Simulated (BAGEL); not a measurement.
# C2H5SSi (SMILES C=[C]S[SiH3]): UHF/def2-SVP (density fitting with qzvpp-jkfit)

Aim: the vertical doublet–quartet gap of C2H5SSi at UHF/def2-SVP (density fitting with qzvpp-jkfit), from 2 runs. 

The calculation is run with BAGEL 1.2.2.

1 further run of the same task is left out (set aside as unsound or not needed).

### 1 The structure to begin with

C2H5SSi: 9 atoms, total charge 0, spin state doublet. SMILES: `C=[C]S[SiH3]`. The coordinates come from a GFN2-xTB relaxation.

Bond lengths: C1–C2 1.302 Å, C2–S3 1.688 Å, S3–Si4 2.173 Å, C1–H5 1.080 Å, C1–H6 1.088 Å, Si4–H7 1.458 Å, Si4–H8 1.456 Å, Si4–H9 1.453 Å. Some angles: C1–C2–S3 138.7°, C2–S3–Si4 97.1°, C2–C1–H5 120.7°, C2–C1–H6 124.2°, S3–Si4–H7 107.2°, S3–Si4–H8 107.1°, S3–Si4–H9 102.3°, H5–C1–H6 115.1°, H7–Si4–H8 111.6°, H7–Si4–H9 113.4°.

### 2 The energy at UHF/def2-SVP (density fitting with qzvpp-jkfit)

Contents of input.json:

```json
{ "bagel": [

{
  "title": "molecule",
  "basis": "svp",
  "df_basis": "qzvpp-jkfit",
  "angstrom": "true",
  "geometry": [
    { "atom": "C", "xyz": [    0.625930,    1.778120,   -1.116290 ] },
    { "atom": "C", "xyz": [    0.741970,    0.689630,   -0.412020 ] },
    { "atom": "S", "xyz": [    0.611240,    0.201150,    1.198230 ] },
    { "atom": "Si", "xyz": [   -0.612910,   -1.558630,    0.845020 ] },
    { "atom": "H", "xyz": [    0.872060,    1.783800,   -2.167490 ] },
    { "atom": "H", "xyz": [    0.270080,    2.727560,   -0.720520 ] },
    { "atom": "H", "xyz": [   -1.891550,   -1.095730,    0.320290 ] },
    { "atom": "H", "xyz": [    0.094860,   -2.386520,   -0.120840 ] },
    { "atom": "H", "xyz": [   -0.711690,   -2.139370,    2.173610 ] }
  ]
},
{
  "title": "uhf",
  "nopen": 1
},
{
  "title": "print",
  "file": "orbitals.molden",
  "orbitals": "true"
}

]}
```

The run is started by

```bash
BAGEL_NUM_THREADS=1 BAGEL input.json > input.out
```

Output:

```text
* using 1 threads per process

  ===============================================================
  ===============================================================

  *** Geometry ***

  { "atom" : "C", "xyz" : [      1.182836,      3.360160,     -2.109482 ] },
  { "atom" : "C", "xyz" : [      1.402120,      1.303212,     -0.778605 ] },
  { "atom" : "S", "xyz" : [      1.155076,      0.380118,      2.264327 ] },
  { "atom" : "Si", "xyz" : [     -1.158232,     -2.945384,      1.596856 ] },
  { "atom" : "H", "xyz" : [      1.647955,      3.370893,     -4.095962 ] },
  { "atom" : "H", "xyz" : [      0.510377,      5.154341,     -1.361585 ] },
  { "atom" : "H", "xyz" : [     -3.574511,     -2.070630,      0.605260 ] },
  { "atom" : "H", "xyz" : [      0.179259,     -4.509869,     -0.228355 ] },
  { "atom" : "H", "xyz" : [     -1.344899,     -4.042823,      4.107528 ] },

  Number of auxiliary basis functions:      496

  Since a DF basis is specified, we compute 2- and 3-index integrals:
    o Being stored without compression. Storage requirement is 0.031 GB

  Number of basis functions:       89
  Number of electrons      :       47

    * METHOD: MOLECULE                             0.21

  *** Open-shell HF ***

  === Nuclear Repulsion ===
   191.0194305872

      * DIIS with orbital gradients will be used.

  === UHF iteration (svp) ===
      0       -764.61042137          0.02596407           0.13
      1       -764.72672086          0.01374243           0.13
      2       -764.75275317          0.00653982           0.13
      3       -764.76093936          0.00152971           0.13
      4       -764.76302315          0.00048195           0.14
      5       -764.76372294          0.00025915           0.13
      6       -764.76427705          0.00011592           0.13
      7       -764.76465090          0.00008513           0.13
      8       -764.76503193          0.00007301           0.13
      9       -764.76556264          0.00006289           0.13
     10       -764.76593925          0.00005460           0.13
     11       -764.76643791          0.00003869           0.13
     12       -764.76646866          0.00002032           0.13
     13       -764.76647246          0.00001559           0.13
     14       -764.76647337          0.00000493           0.13
     15       -764.76647353          0.00000285           0.12
     16       -764.76647367          0.00000102           0.13
     17       -764.76647367          0.00000037           0.13
     18       -764.76647367          0.00000015           0.13
     19       -764.76647367          0.00000007           0.13
     20       -764.76647367          0.00000005           0.13
     21       -764.76647367          0.00000004           0.13
     22       -764.76647367          0.00000002           0.13
     23       -764.76647367          0.00000002           0.13
     24       -764.76647367          0.00000001           0.13
    * SCF iteration converged.

    * S^2 (UHF) is 0.9294

    * Permanent dipole moment:
           (    0.448632,     0.308932,     0.182773) a.u.

    * METHOD: UHF                                  3.33

    * METHOD: PRINT                                0.01

  ===============================================================
```

Wall time 3.9 s (1 thread of Arm Neoverse V2, shared host); peak memory 0.13 GiB.

### 3 The quartet, same level

Contents of job.json:

```json
{ "bagel" : [

{
  "title" : "molecule",
  "basis" : "svp",
  "df_basis" : "qzvpp-jkfit",
  "angstrom" : true,
  "geometry" : [
    { "atom" : "C", "xyz" : [       0.625930,       1.778120,      -1.116290 ] },
    { "atom" : "C", "xyz" : [       0.741970,       0.689630,      -0.412020 ] },
    { "atom" : "S", "xyz" : [       0.611240,       0.201150,       1.198230 ] },
    { "atom" : "Si", "xyz" : [      -0.612910,      -1.558630,       0.845020 ] },
    { "atom" : "H", "xyz" : [       0.872060,       1.783800,      -2.167490 ] },
    { "atom" : "H", "xyz" : [       0.270080,       2.727560,      -0.720520 ] },
    { "atom" : "H", "xyz" : [      -1.891550,      -1.095730,       0.320290 ] },
    { "atom" : "H", "xyz" : [       0.094860,      -2.386520,      -0.120840 ] },
    { "atom" : "H", "xyz" : [      -0.711690,      -2.139370,       2.173610 ] }
  ]
},

{ "title" : "uhf", "nopen" : 3 },

{ "title" : "print", "file" : "orbitals.molden", "orbitals" : true }

]}
```

The run is started by

```bash
BAGEL_NUM_THREADS=1 BAGEL job.json > job.out
```

Output:

```text
* using 1 threads per process

  ===============================================================
  ===============================================================

  *** Geometry ***

  { "atom" : "C", "xyz" : [      1.182836,      3.360160,     -2.109482 ] },
  { "atom" : "C", "xyz" : [      1.402120,      1.303212,     -0.778605 ] },
  { "atom" : "S", "xyz" : [      1.155076,      0.380118,      2.264327 ] },
  { "atom" : "Si", "xyz" : [     -1.158232,     -2.945384,      1.596856 ] },
  { "atom" : "H", "xyz" : [      1.647955,      3.370893,     -4.095962 ] },
  { "atom" : "H", "xyz" : [      0.510377,      5.154341,     -1.361585 ] },
  { "atom" : "H", "xyz" : [     -3.574511,     -2.070630,      0.605260 ] },
  { "atom" : "H", "xyz" : [      0.179259,     -4.509869,     -0.228355 ] },
  { "atom" : "H", "xyz" : [     -1.344899,     -4.042823,      4.107528 ] },

  Number of auxiliary basis functions:      496

  Since a DF basis is specified, we compute 2- and 3-index integrals:
    o Being stored without compression. Storage requirement is 0.031 GB

  Number of basis functions:       89
  Number of electrons      :       47

    * METHOD: MOLECULE                             0.21

  *** Open-shell HF ***

  === Nuclear Repulsion ===
   191.0194305872

      * DIIS with orbital gradients will be used.

  === UHF iteration (svp) ===
      0       -764.35091785          0.03128081           0.12
      1       -764.49096201          0.02471949           0.12
      2       -764.56238272          0.01737258           0.12
      3       -764.62317866          0.00295831           0.12
      4       -764.63398408          0.00182697           0.14
      5       -764.63945124          0.00109348           0.12
      6       -764.64197743          0.00035507           0.12
      7       -764.64220237          0.00012702           0.12
      8       -764.64223262          0.00005311           0.12
      9       -764.64223789          0.00002197           0.12
     10       -764.64223867          0.00001061           0.12
     11       -764.64223884          0.00000456           0.12
     12       -764.64223888          0.00000210           0.12
     13       -764.64223888          0.00000111           0.13
     14       -764.64223889          0.00000053           0.12
     15       -764.64223889          0.00000028           0.12
     16       -764.64223889          0.00000016           0.12
     17       -764.64223889          0.00000006           0.12
     18       -764.64223889          0.00000003           0.12
     19       -764.64223889          0.00000002           0.12
     20       -764.64223889          0.00000001           0.12
    * SCF iteration converged.

    * S^2 (UHF) is 3.7793

    * Permanent dipole moment:
           (    0.414305,     0.269185,     0.259228) a.u.

    * METHOD: UHF                                  2.73

    * METHOD: PRINT                                0.01

  ===============================================================
```

It took 3.3 s on 1 thread of Arm Neoverse V2, shared host; peak memory 0.13 GiB.

### 4 Results

At UHF/def2-SVP (density fitting with qzvpp-jkfit):

| quantity | value |
| --- | --- |
| doublet: total energy | -764.76647 Eh |
| doublet: dipole moment | 1.46 D |
| doublet: ⟨S²⟩ | 0.929 |
| quartet: total energy | -764.64224 Eh |
| quartet: dipole moment | 1.42 D |
| quartet: ⟨S²⟩ | 3.779 |
| vertical energy of the quartet above the doublet | 3.381 eV |

What this shows: At this shape the quartet lies 3.38 eV (326 kJ/mol) above the doublet. ⟨S²⟩ (doublet) is 0.93 where a pure doublet has 0.75: the reference is spin-contaminated.
